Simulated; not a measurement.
# TiTe: what a guessed cell relaxes into, part 2 of 3

Where does this trial cell of TiTe go when cell and atoms are let free?

DFT PBE, scalar-relativistic, plane waves, PAW.

## (3) Coarse relaxation

input.yaml reads:

```yaml
crystal:
  lattice:
    - [4.06220663, 0.0, 0.0]
    - [0.0, 4.06220663, 0.0]
    - [0.0, 0.0, 7.11896692]
  atoms:
    - { symbol: Ti, position: [0.0, 0.0, 0.0] }
    - { symbol: Ti, position: [0.0, 0.0, 0.5] }
    - { symbol: Te, position: [0.5, 0.5, 0.24067449] }
    - { symbol: Te, position: [0.5, 0.5, 0.75932551] }
basis:
  ecutwfc: 420
kpoints:
  mp_grid: { grid: [4, 4, 4] }
hamiltonian:
  xc: pbe
scf:
  occupations: { method: gaussian, width: 0.1 }
  lower_state_search: "off"
output:
  forces: true
  stress: true
  eigenvalues: true
relax:
  adjacent_minimum: "off"
  f_tol: 0.04
  max_steps: 70
  cell: { stress_tol: 0.4 }
```

The run is started by

```sh
$ dft run input.yaml --threads 1 --pin off --max-ram 2560MiB --backend cpu --events-out ev --progress --plain --runs-dir out
```

What it wrote:

```text
Warning: RAYON_NUM_THREADS=1 ignored (pool sized by the plan → 1); use --threads N
Engine: dft, x86_64-unknown-linux-gnu
Pseudopotentials: kind: paw
Pseudopotential: Ti, paw, valence charge 12, recommended cutoff 420 eV (normal), Ti.paw
Pseudopotential: Te, paw, valence charge 16, recommended cutoff 420 eV (normal), Te.paw
Functional definition: PBE
  parameter kappa = 0.804
  parameter beta = 0.06672455060314922
  exchange = pbe_x(kappa = kappa, mu = beta*pi^2/3)
  correlation = pbe_c(beta = beta)
Crystal: 4 atoms, lattice volume = 117.474 Å³
Basis set: ecut = 420 eV, 2311 PW (Γ), exchange–correlation on 60×60×96 points (8 copies of the dense FFT grid, shifted against one another)
Bands: 34, of which v1, the nominal top of the filled ones, is band 28 counted from 1 (27 counted from 0)
Symmetry: 16 space group operations
Space group: P4/mmm (ITA 123), of the structure as read, at distance tolerance 4.9e-5 Å
k-points: 18 of 64
Non-local potential: Ti, projectors of the file, l = 0: 3, l = 1: 2, l = 2: 3, l = 3: 1
Non-local potential: Te, projectors of the file, l = 0: 2, l = 1: 2, l = 2: 2, l = 3: 2
PAW form: soft (Blöchl's): semilocal exchange-correlation on the pseudo side does not see the compensation charge
PAW one-centre angular grid: Ti, 590 points (default); XC on 64 Gauss nodes
PAW one-centre angular grid: Te, 590 points (default); XC on 64 Gauss nodes
Initial density: superposition of atomic densities (neutral atoms: chi_scale 0, normalization atom), corrected by the library's trained network
Initial wavefunctions: pseudopotential atomic-orbital guess
Functional: x = pbe(κ = 0.804, μ = 0.2195149727645171), c = pbe(β = 0.06672455060314922)
SCF iter   1: F=—  HF=-18958.106128 eV  |F-HF|=—  |Δ(HF+E_count)|=         —  Δρ=7.46e-3  dr2=2.10e-2  ethr=1.77e-3  ⟨swp⟩=5.9  Hψ=2365  notcnv=0
preconditioner: auto → Kerker (q_TF=auto, 2.411 Å⁻¹)  [metal: Δε(μ)=0.019 eV  Ē_g=4.568 eV  σ=0.100 eV  W_gap=0.10  n_scr=36 (ndim 8)  ℏωp=15.3 eV  f_vac=0.000  D(μ)=7.59/eV (n_scr^D=66)]
SCF iter   2: F=—  HF=-18958.106827 eV  |F-HF|=—  |Δ(HF+E_count)|=   6.99e-4  Δρ=4.00e-3  dr2=6.42e-3  ethr=3.76e-5  ⟨swp⟩=1.5  Hψ=773  notcnv=0  defer=1
SCF iter   3: F=—  HF=-18958.108819 eV  |F-HF|=—  |Δ(HF+E_count)|=   1.99e-3  Δρ=1.14e-3  dr2=9.40e-4  ethr=1.15e-5  ⟨swp⟩=1.9  Hψ=668  notcnv=0  defer=1
SCF iter   4: F=—  HF=-18958.108909 eV  |F-HF|=—  |Δ(HF+E_count)|=   9.05e-5  Δρ=2.54e-4  dr2=8.36e-5  ethr=1.68e-6  ⟨swp⟩=2.1  Hψ=698  notcnv=0  defer=1
SCF iter   5: F=—  HF=-18958.108971 eV  |F-HF|=—  |Δ(HF+E_count)|=   6.16e-5  Δρ=1.29e-4  dr2=1.78e-5  ethr=1.49e-7  ⟨swp⟩=2.0  Hψ=758  notcnv=0  defer=1
SCF iter   6: F=—  HF=-18958.108970 eV  |F-HF|=—  |Δ(HF+E_count)|=   1.34e-6  Δρ=3.52e-5  dr2=1.14e-6  ethr=3.18e-8  ⟨swp⟩=2.0  Hψ=701  notcnv=0  defer=1
SCF iter   7: F=—  HF=-18958.108970 eV  |F-HF|=—  |Δ(HF+E_count)|=   6.13e-7  Δρ=1.19e-5  dr2=1.20e-7  ethr=2.03e-9  ⟨swp⟩=2.5  Hψ=1008  notcnv=0  defer=1
SCF iter   8: F=-18958.108970 eV  HF=-18958.108970 eV  |F-HF|=9.46e-10  |Δ(HF+E_count)|=   1.99e-8  Δρ=4.18e-6  dr2=1.75e-8  ethr=1.79e-10  ⟨swp⟩=5.7  Hψ=2263  notcnv=0
SCF 1 converged in 8 iterations: F = -18958.108970 eV  dr2 = 1.75e-8
relax step   1: F+E_penalty+E_count = -18958.10897013 eV  Δ(F+E_penalty+E_count) = +0.000e0 eV  max|allowed force component| = 3.558e-1 eV/Å  Δτ_max = 0.0000 Å  P = -14.099 GPa  Ω = 117.474 Å³  (8 SCF iters, dr2 threshold 1.00e-7 eV, accepted)
Crystal: 4 atoms, lattice volume = 104.121 Å³
Basis set: ecut = 420 eV, 2063 PW (Γ), exchange–correlation on 60×60×96 points (8 copies of the dense FFT grid, shifted against one another)
Initial density: handed on by an earlier stage of this run
Initial wavefunctions: those handed on with the density
iter 1 solved again at ethr=5.72e-4 eV; its pass at ethr=3.10e-3 eV (dr2=3.20e-1 eV) is discarded
SCF iter   1: F=—  HF=-18959.453362 eV  |F-HF|=—  |Δ(HF+E_count)|=         —  Δρ=1.09e-2  dr2=3.24e-1  ethr=5.72e-4  ⟨swp⟩=1.0  Hψ=3002  notcnv=0
preconditioner: auto → Kerker (q_TF=auto, 2.460 Å⁻¹)  [metal: Δε(μ)=0.038 eV  Ē_g=4.854 eV  σ=0.100 eV  W_gap=0.21  n_scr=28 (ndim 8)  ℏωp=16.3 eV  f_vac=0.000  D(μ)=6.02/eV (n_scr^D=54)]
SCF iter   2: F=—  HF=-18959.410068 eV  |F-HF|=—  |Δ(HF+E_count)|=   4.33e-2  Δρ=4.11e-3  dr2=3.83e-2  ethr=5.72e-4  ⟨swp⟩=2.1  Hψ=808  notcnv=0
SCF iter   3: F=—  HF=-18959.401868 eV  |F-HF|=—  |Δ(HF+E_count)|=   8.20e-3  Δρ=1.56e-3  dr2=4.93e-3  ethr=6.84e-5  ⟨swp⟩=2.0  Hψ=858  notcnv=0
SCF iter   4: F=—  HF=-18959.400825 eV  |F-HF|=—  |Δ(HF+E_count)|=   1.04e-3  Δρ=4.35e-4  dr2=1.80e-4  ethr=8.80e-6  ⟨swp⟩=2.0  Hψ=768  notcnv=0
SCF iter   5: F=—  HF=-18959.400844 eV  |F-HF|=—  |Δ(HF+E_count)|=   1.93e-5  Δρ=1.17e-4  dr2=1.62e-5  ethr=3.22e-7  ⟨swp⟩=2.3  Hψ=895  notcnv=0
SCF iter   6: F=—  HF=-18959.400846 eV  |F-HF|=—  |Δ(HF+E_count)|=   2.11e-6  Δρ=3.59e-5  dr2=1.37e-6  ethr=2.89e-8  ⟨swp⟩=2.7  Hψ=992  notcnv=0
SCF iter   7: F=-18959.400846 eV  HF=-18959.400846 eV  |F-HF|=2.73e-7  |Δ(HF+E_count)|=   7.03e-8  Δρ=1.47e-5  dr2=3.49e-7  ethr=7.14e-10  ⟨swp⟩=5.9  Hψ=2331  notcnv=0
SCF 2 converged in 7 iterations: F = -18959.400846 eV  dr2 = 3.49e-7
relax step   2: F+E_penalty+E_count = -18959.40084599 eV  Δ(F+E_penalty+E_count) = -1.292e0 eV  max|allowed force component| = 2.416e-1 eV/Å  Δτ_max = 0.0317 Å  P = -12.970 GPa  Ω = 104.121 Å³  energy of the carried Pulay correction = +1.420e-3 eV  (7 SCF iters, dr2 threshold 4.00e-7 eV, accepted)
Crystal: 4 atoms, lattice volume = 92.451 Å³
Basis set: ecut = 420 eV, 1807 PW (Γ), exchange–correlation on 60×60×96 points (8 copies of the dense FFT grid, shifted against one another)
iter 1 solved again at ethr=3.75e-4 eV; its pass at ethr=3.10e-3 eV (dr2=2.10e-1 eV) is discarded
SCF iter   1: F=—  HF=-18960.448518 eV  |F-HF|=—  |Δ(HF+E_count)|=         —  Δρ=9.71e-3  dr2=2.13e-1  ethr=3.75e-4  ⟨swp⟩=1.0  Hψ=2915  notcnv=0
preconditioner: auto → Kerker (q_TF=auto, 2.510 Å⁻¹)  [metal: Δε(μ)=0.035 eV  Ē_g=5.305 eV  σ=0.100 eV  W_gap=0.19  n_scr=28 (ndim 8)  ℏωp=17.3 eV  f_vac=0.000  D(μ)=4.88/eV (n_scr^D=46)]
SCF iter   2: F=—  HF=-18960.416304 eV  |F-HF|=—  |Δ(HF+E_count)|=   3.22e-2  Δρ=4.33e-3  dr2=3.98e-2  ethr=3.75e-4  ⟨swp⟩=2.0  Hψ=805  notcnv=0
SCF iter   3: F=—  HF=-18960.406786 eV  |F-HF|=—  |Δ(HF+E_count)|=   9.52e-3  Δρ=1.47e-3  dr2=4.80e-3  ethr=7.10e-5  ⟨swp⟩=2.0  Hψ=873  notcnv=0
SCF iter   4: F=—  HF=-18960.405667 eV  |F-HF|=—  |Δ(HF+E_count)|=   1.12e-3  Δρ=4.35e-4  dr2=1.60e-4  ethr=8.56e-6  ⟨swp⟩=2.0  Hψ=777  notcnv=0
SCF iter   5: F=—  HF=-18960.405621 eV  |F-HF|=—  |Δ(HF+E_count)|=   4.64e-5  Δρ=1.01e-4  dr2=8.24e-6  ethr=2.86e-7  ⟨swp⟩=2.6  Hψ=973  notcnv=0
SCF iter   6: F=—  HF=-18960.405622 eV  |F-HF|=—  |Δ(HF+E_count)|=   9.73e-7  Δρ=2.95e-5  dr2=9.16e-7  ethr=1.47e-8  ⟨swp⟩=2.8  Hψ=1121  notcnv=0
SCF iter   7: F=-18960.405622 eV  HF=-18960.405622 eV  |F-HF|=4.66e-8  |Δ(HF+E_count)|=   3.20e-8  Δρ=7.09e-6  dr2=6.95e-8  ethr=7.14e-10  ⟨swp⟩=6.1  Hψ=2283  notcnv=0
SCF 3 converged in 7 iterations: F = -18960.405622 eV  dr2 = 6.95e-8
relax step   3: F+E_penalty+E_count = -18960.40562193 eV  Δ(F+E_penalty+E_count) = -1.005e0 eV  max|allowed force component| = 1.400e-1 eV/Å  Δτ_max = 0.0179 Å  P = -9.469 GPa  Ω = 92.451 Å³  energy of the carried Pulay correction = +2.810e-3 eV  (7 SCF iters, dr2 threshold 4.00e-7 eV, accepted)
Crystal: 4 atoms, lattice volume = 81.899 Å³
Basis set: ecut = 420 eV, 1595 PW (Γ), exchange–correlation on 60×60×96 points (8 copies of the dense FFT grid, shifted against one another)
iter 1 solved again at ethr=3.67e-4 eV; its pass at ethr=3.10e-3 eV (dr2=2.05e-1 eV) is discarded
SCF iter   1: F=—  HF=-18960.957136 eV  |F-HF|=—  |Δ(HF+E_count)|=         —  Δρ=1.08e-2  dr2=2.08e-1  ethr=3.67e-4  ⟨swp⟩=1.2  Hψ=2946  notcnv=0
preconditioner: auto → Kerker (q_TF=auto, 2.561 Å⁻¹)  [metal: Δε(μ)=0.055 eV  Ē_g=5.841 eV  σ=0.100 eV  W_gap=0.29  n_scr=16 (ndim 8)  ℏωp=18.3 eV  f_vac=0.000  D(μ)=4.69/eV (n_scr^D=46)]
SCF iter   2: F=—  HF=-18960.923869 eV  |F-HF|=—  |Δ(HF+E_count)|=   3.33e-2  Δρ=4.94e-3  dr2=4.37e-2  ethr=3.67e-4  ⟨swp⟩=2.0  Hψ=809  notcnv=0
SCF iter   3: F=—  HF=-18960.912907 eV  |F-HF|=—  |Δ(HF+E_count)|=   1.10e-2  Δρ=1.56e-3  dr2=4.37e-3  ethr=7.80e-5  ⟨swp⟩=2.0  Hψ=872  notcnv=0
SCF iter   4: F=—  HF=-18960.911763 eV  |F-HF|=—  |Δ(HF+E_count)|=   1.14e-3  Δρ=4.27e-4  dr2=1.35e-4  ethr=7.80e-6  ⟨swp⟩=2.0  Hψ=778  notcnv=0
SCF iter   5: F=—  HF=-18960.911698 eV  |F-HF|=—  |Δ(HF+E_count)|=   6.45e-5  Δρ=9.10e-5  dr2=5.32e-6  ethr=2.41e-7  ⟨swp⟩=2.7  Hψ=998  notcnv=0
SCF iter   6: F=—  HF=-18960.911698 eV  |F-HF|=—  |Δ(HF+E_count)|=   4.05e-7  Δρ=2.53e-5  dr2=5.39e-7  ethr=7.14e-10  ⟨swp⟩=7.2  Hψ=2813  notcnv=0
SCF iter   7: F=-18960.911698 eV  HF=-18960.911698 eV  |F-HF|=2.85e-8  |Δ(HF+E_count)|=   1.31e-8  Δρ=5.56e-6  dr2=4.03e-8  ethr=7.14e-10  ⟨swp⟩=4.3  Hψ=1929  notcnv=0
SCF 4 converged in 7 iterations: F = -18960.911698 eV  dr2 = 4.03e-8
relax step   4: F+E_penalty+E_count = -18960.91169845 eV  Δ(F+E_penalty+E_count) = -5.061e-1 eV  max|allowed force component| = 4.020e-2 eV/Å  Δτ_max = 0.0126 Å  P = -1.735 GPa  Ω = 81.899 Å³  energy of the carried Pulay correction = +4.207e-3 eV  (7 SCF iters, dr2 threshold 4.00e-7 eV, accepted)
Crystal: 4 atoms, lattice volume = 80.220 Å³
Basis set: ecut = 420 eV, 1555 PW (Γ), exchange–correlation on 60×60×96 points (8 copies of the dense FFT grid, shifted against one another)
iter 1 solved again at ethr=1.41e-5 eV; its pass at ethr=3.10e-3 eV (dr2=7.90e-3 eV) is discarded
SCF iter   1: F=—  HF=-18960.925705 eV  |F-HF|=—  |Δ(HF+E_count)|=         —  Δρ=2.18e-3  dr2=7.88e-3  ethr=1.41e-5  ⟨swp⟩=2.0  Hψ=3268  notcnv=0
preconditioner: auto → Kerker (q_TF=auto, 2.570 Å⁻¹)  [metal: Δε(μ)=0.046 eV  Ē_g=6.011 eV  σ=0.100 eV  W_gap=0.25  n_scr=16 (ndim 8)  ℏωp=18.5 eV  f_vac=0.000  D(μ)=4.67/eV (n_scr^D=46)]
SCF iter   2: F=—  HF=-18960.924472 eV  |F-HF|=—  |Δ(HF+E_count)|=   1.23e-3  Δρ=1.02e-3  dr2=1.75e-3  ethr=1.41e-5  ⟨swp⟩=2.0  Hψ=690  notcnv=0
SCF iter   3: F=—  HF=-18960.924058 eV  |F-HF|=—  |Δ(HF+E_count)|=   4.14e-4  Δρ=3.14e-4  dr2=1.64e-4  ethr=3.13e-6  ⟨swp⟩=2.0  Hψ=734  notcnv=0
SCF iter   4: F=—  HF=-18960.923956 eV  |F-HF|=—  |Δ(HF+E_count)|=   1.02e-4  Δρ=8.57e-5  dr2=5.95e-6  ethr=2.93e-7  ⟨swp⟩=2.0  Hψ=780  notcnv=0
iter 5 did not close the SCF: its close was put off for the readings that it lacked (scf_convergence_deferred on its scf_iter line)
SCF iter   5: F=-18960.923956 eV  HF=-18960.923956 eV  |F-HF|=5.33e-8  |Δ(HF+E_count)|=   5.92e-7  Δρ=1.94e-5  dr2=2.36e-7  ethr=1.06e-8  ⟨swp⟩=2.4  Hψ=894  notcnv=0
SCF iter   6: F=-18960.923956 eV  HF=-18960.923956 eV  |F-HF|=6.91e-9  |Δ(HF+E_count)|=   9.72e-9  Δρ=5.01e-6  dr2=1.96e-8  ethr=4.21e-10  ⟨swp⟩=2.8  Hψ=2410  notcnv=0
SCF 5 converged in 6 iterations: F = -18960.923956 eV  dr2 = 1.96e-8
relax step   5: F+E_penalty+E_count = -18960.92395580 eV  Δ(F+E_penalty+E_count) = -1.226e-2 eV  max|allowed force component| = 3.113e-5 eV/Å  Δτ_max = 0.0042 Å  P = +0.165 GPa  Ω = 80.220 Å³  energy of the carried Pulay correction = +4.443e-3 eV  (6 SCF iters, dr2 threshold 4.00e-7 eV, accepted)
Basis set: ecut = 420 eV, 1555 PW (Γ), exchange–correlation on 48×48×96 points (8 copies of the dense FFT grid, shifted against one another)
Initial wavefunctions: pseudopotential atomic-orbital guess (no wavefunctions were taken with the density)
iter 1 solved again at ethr=5.16e-8 eV; its pass at ethr=3.10e-3 eV (dr2=2.89e-5 eV) is discarded
SCF iter   1: F=—  HF=-18960.920376 eV  |F-HF|=—  |Δ(HF+E_count)|=         —  Δρ=2.60e-4  dr2=6.20e-6  ethr=5.16e-8  ⟨swp⟩=3.4  Hψ=3877  notcnv=0
preconditioner: auto → Kerker (q_TF=auto, 2.570 Å⁻¹)  [metal: Δε(μ)=0.041 eV  Ē_g=6.038 eV  σ=0.100 eV  W_gap=0.22  n_scr=16 (ndim 8)  ℏωp=18.5 eV  f_vac=0.000  D(μ)=4.65/eV (n_scr^D=46)]
SCF iter   2: F=—  HF=-18960.920232 eV  |F-HF|=—  |Δ(HF+E_count)|=   1.44e-4  Δρ=1.37e-4  dr2=1.95e-6  ethr=1.11e-8  ⟨swp⟩=2.0  Hψ=1081  notcnv=0
SCF iter   3: F=—  HF=-18960.920241 eV  |F-HF|=—  |Δ(HF+E_count)|=   9.87e-6  Δρ=2.47e-5  dr2=8.64e-8  ethr=3.48e-9  ⟨swp⟩=3.0  Hψ=1127  notcnv=0
SCF iter   4: F=—  HF=-18960.920242 eV  |F-HF|=—  |Δ(HF+E_count)|=   1.17e-7  Δρ=4.17e-6  dr2=4.07e-9  ethr=1.54e-10  ⟨swp⟩=2.0  Hψ=891  notcnv=0
iter 5 did not close the SCF: its close was put off for the readings that it lacked (scf_convergence_deferred on its scf_iter line)
SCF iter   5: F=-18960.920242 eV  HF=-18960.920242 eV  |F-HF|=7.35e-10  |Δ(HF+E_count)|=   2.68e-9  Δρ=1.02e-6  dr2=1.05e-9  ethr=7.27e-12  ⟨swp⟩=2.8  Hψ=1068  notcnv=0
SCF iter   6: F=-18960.920242 eV  HF=-18960.920242 eV  |F-HF|=1.46e-11  |Δ(HF+E_count)|=  1.20e-10  Δρ=1.82e-7  dr2=2.61e-11  ethr=1.88e-12  ⟨swp⟩=3.2  Hψ=2100  notcnv=0
SCF 6 converged in 6 iterations: F = -18960.920242 eV  dr2 = 2.61e-11
relax step   6: F+E_penalty+E_count = -18960.92024156 eV  Δ(F+E_penalty+E_count) = +3.714e-3 eV  max|allowed force component| = 2.501e-5 eV/Å  Δτ_max = 0.0000 Å  P = +0.159 GPa  Ω = 80.220 Å³  stress off target by 2.45e-1 GPa  SCF on the basis re-selected at this cell (its energy is not comparable with the rows above)  (6 SCF iters)
basis re-selected at this cell: Δ(F+E_penalty+E_count) = +3.714e-3 eV, ΔP = -0.006 GPa vs the last step (what re-selecting the basis moved, of the pressure what is left beyond the Pulay correction that the steps carried, after the strain that the cell walked since its last selection, with what the two solves' SCF thresholds leave and, on support functions, any second-order correction that the steps lacked; it is no measure of the basis error at this ecutwfc). The dense FFT grid was sized anew with the basis: this SCF ran on 24×24×48 points, the steps before it on 30×30×48, so part of this shift can come from that change (see relax.cell in the input reference). This SCF's stress stands 2.45e-1 GPa from its target on what of the cell is left free (relax.cell.stress_tol is 4.00e-1 GPa) and its largest allowed force component is 2.50e-5 eV/Å (relax.f_tol is 4.00e-2 eV/Å): within both
SCF converged after 6 iterations
Free energy (F): -18960.920242 eV
Harris-Foulkes:  -18960.920242 eV  (|F-HF|=1.46e-11)
Internal energy: -18960.896980 eV  (E = F + TS)
E sigma→0 (E₀):  -18960.908611 eV
Entropy (-TS):   -0.023262 eV (-5.815 meV/atom)
Fermi energy:    14.857446 eV
--- Per-component energies (eV) ---
  E_band       = -643.634132
  E_kinetic    = 910.676788
  E_local      = -3273.447945  (includes V_loc(G=0)·N_el)
  E_nonlocal   = -600.389400
  E_hartree    = 1940.536047
  E_xc         = -446.146115
  E_vxc        = -456.016707  (∫ρ·V_xc dr)
  E_paw        = -11422.543184  (= ΣΔE_a)
  E_vpaw       = -1105.528939  (= ΣTr[D̂ρ^β])
  E_aug_tail   = -0.000138  (compensation charges beyond the density's cutoff)
  E_ewald      = -6069.583033
  E_smearing   = -0.023262  (= −TS)
  E_closure    = -0.000000  (closes the sum)
  Σ components = -18960.920242   (vs F -18960.920242, Δ=0.00e0)
--- Forces (eV/Å), atoms counted from 1 ---
  atom   1  Ti     0.00000000     0.00000000     0.00000000
  atom   2  Ti     0.00000000     0.00000000     0.00000000
  atom   3  Te     0.00000000     0.00000000     0.00002501
  atom   4  Te     0.00000000     0.00000000    -0.00002501
  max |Σ_I F_I| component: 9.86e-32 eV/Å
--- Stress (GPa, compression-positive) ---
        0.244927      -0.000000       0.000000
       -0.000000       0.244927       0.000000
        0.000000       0.000000      -0.013606
  P = ⅓ Tr σ = 0.1587 GPa (1.587 kbar)
--- Band table (eV; the first three rows and the last of 18) ---
  k-point 0: bands = ["-42.3597", "-42.3540", "-22.5689", "-22.5679", "-22.5627", "-22.5498", "-22.5498", "-22.5454", "-22.5447", "-22.5394", "-22.5394", "-22.5339", "-18.7075", "-18.6246", "-18.5972", "-18.5972", "-18.5849", "-18.5849", "0.8145", "2.3841", "7.5043", "13.0132", "13.0132", "13.4190", "13.4353", "13.8601", "13.8601", "13.9127", "14.1025", "16.0408", "16.0408", "16.0505", "16.1353", "16.7086"]
  k-point 1: bands = ["-42.3589", "-42.3548", "-22.5687", "-22.5681", "-22.5585", "-22.5483", "-22.5483", "-22.5453", "-22.5448", "-22.5410", "-22.5410", "-22.5381", "-18.6955", "-18.6368", "-18.5954", "-18.5954", "-18.5867", "-18.5867", "0.9830", "2.0574", "8.1967", "11.9111", "13.1074", "13.1074", "13.5190", "13.6878", "13.6878", "13.9875", "14.5818", "16.0627", "16.1227", "16.2429", "16.3657", "16.3657"]
  k-point 2: bands = ["-42.3568", "-42.3568", "-22.5684", "-22.5684", "-22.5483", "-22.5483", "-22.5451", "-22.5451", "-22.5446", "-22.5446", "-22.5446", "-22.5446", "-18.6662", "-18.6662", "-18.5911", "-18.5911", "-18.5911", "-18.5911", "1.4505", "1.4505", "9.8637", "9.8637", "13.3638", "13.3638", "13.3638", "13.3638", "13.7381", "13.7381", "15.3611", "15.3611", "16.0925", "16.0925", "17.1542", "17.1542"]
  k-point 17: bands = ["-42.3461", "-42.3461", "-22.5632", "-22.5632", "-22.5532", "-22.5532", "-22.5532", "-22.5532", "-22.5326", "-22.5326", "-22.5247", "-22.5247", "-18.6566", "-18.6566", "-18.6566", "-18.6566", "-18.6435", "-18.6435", "3.9753", "3.9754", "9.3848", "9.3848", "9.3848", "9.3848", "11.8840", "11.8840", "14.1262", "14.1262", "15.5584", "15.5584", "15.5584", "15.5584", "16.8271", "16.8271"]
--- Relaxed structure (5 steps of the walk, 5 accepted, 1 SCFs on fresh bases) ---
  F+E_penalty+E_count = -18960.92024156 eV   max|allowed force component| = 2.501e-5 eV/Å   (the final SCF, on the basis selected at the relaxed cell)
  cell:  # Å, volume = 80.2201 Å³
    - [3.4255320123663, -4.153321136067989e-33, 0.0]
    - [-4.153321136067989e-33, 3.4255320123663004, 0.0]
    - [0.0, 0.0, 6.8363981028160135]
  atoms:
    - { symbol: Ti, position: [2.1969224917154957e-35, 1.0417440687797396e-36, 0.0] }
    - { symbol: Ti, position: [8.727500309554708e-36, -1.620490773657373e-37, 0.49999999999999994] }
    - { symbol: Te, position: [0.5, 0.5, 0.2499996411121674] }
    - { symbol: Te, position: [0.5, 0.5, 0.7500003588878325] }
```

It took 39 s on 1 thread of Intel Xeon at 2.70GHz, shared host; peak memory 0.43 GiB.

Relaxation path:

| step | energy from step 1 (eV/cell) | largest force component (eV/Å) | pressure (GPa) | volume (Å³) |
| --- | --- | --- | --- | --- |
| 1 | 0.0000 | 0.3558 | -14.10 | 117.47 |
| 2 | -1.2919 | 0.2416 | -12.97 | 104.12 |
| 3 | -2.2967 | 0.1400 | -9.47 | 92.45 |
| 4 | -2.8027 | 0.0402 | -1.73 | 81.90 |
| 5 | -2.8150 | 0.0000 | 0.16 | 80.22 |
| 6 | -2.8113 | 0.0000 | 0.16 | 80.22 |

Step 1 is the start. Step 6 repeats the geometry before it on a plane-wave basis chosen anew for that cell, so its energy need not be comparable with the rows above.

|  | before | after | change |
| --- | --- | --- | --- |
| a (Å) | 4.062 | 3.426 | -15.7 % |
| b (Å) | 4.062 | 3.426 | -15.7 % |
| c (Å) | 7.119 | 6.836 | -4.0 % |
| volume (Å³/atom) | 29.37 | 20.06 | -31.7 % |
| shortest distance (Å) | 3.345 | 2.964 | -11.4 % |
| space group (0.01 Å) | P4/mmm | Pm-3m | changed |

Forces and stress were held to the start's 16 operations: a distortion of lower symmetry was not tested.

## (4) Another rough relaxation

The end of the coarse run is made exact in the group found at a tolerance of 0.06 Å and reduced to its primitive cell, now 2 atoms.

input.yaml reads:

```yaml
crystal:
  lattice:
    - [3.423087692, 0.0, 0.0]
    - [0.0, 3.423087692, 0.0]
    - [0.0, 0.0, 3.423087692]
  atoms:
    - { symbol: Ti, position: [0.0, 0.0, 0.0] }
    - { symbol: Te, position: [0.5, 0.5, 0.5] }
basis:
  ecutwfc: 420
kpoints:
  mp_grid: { grid: [6, 6, 6] }
hamiltonian:
  xc: pbe
scf:
  occupations: { method: gaussian, width: 0.1 }
  lower_state_search: "off"
output:
  forces: true
  stress: true
  eigenvalues: true
relax:
  adjacent_minimum: "off"
  f_tol: 0.04
  max_steps: 70
  cell: { stress_tol: 0.4 }
```

The run is started by

```sh
$ dft run input.yaml --threads 1 --pin off --max-ram 2560MiB --backend cpu --events-out ev --progress --plain --runs-dir out
```

What it wrote, cut to the lines that bear on the results:

```text
[...]
relax step   4: F+E_penalty+E_count = -9480.48139526 eV  Δ(F+E_penalty+E_count) = -4.328e-5 eV  max|allowed force component| = 3.517e-30 eV/Å  Δτ_max = 0.0000 Å  P = -0.005 GPa  Ω = 40.294 Å³  stress off target by 5.22e-3 GPa  SCF on the basis re-selected at this cell (its energy is not [...]
SCF converged after 7 iterations
Free energy (F): -9480.481395 eV
[...]
E sigma→0 (E₀):  -9480.479250 eV
[...]
  F+E_penalty+E_count = -9480.48139526 eV   max|allowed force component| = 3.517e-30 eV/Å   (the final SCF, on the basis selected at the relaxed cell)
  cell:  # Å, volume = 40.2936 Å³
    - [3.428298165477706, 6.419766481290786e-35, 0.0]
    - [-6.419766481290786e-35, 3.428298165477706, 0.0]
    - [0.0, 0.0, 3.428298165477706]
  atoms:
    - { symbol: Ti, position: [1.108701757699438e-46, 3.4113900236905785e-47, 0.0] }
    - { symbol: Te, position: [0.5, 0.5, 0.5] }
```

It took 6 s on 1 thread of Intel Xeon at 2.70GHz, shared host; peak memory 0.34 GiB.

(Continued in part 3 of 3.)
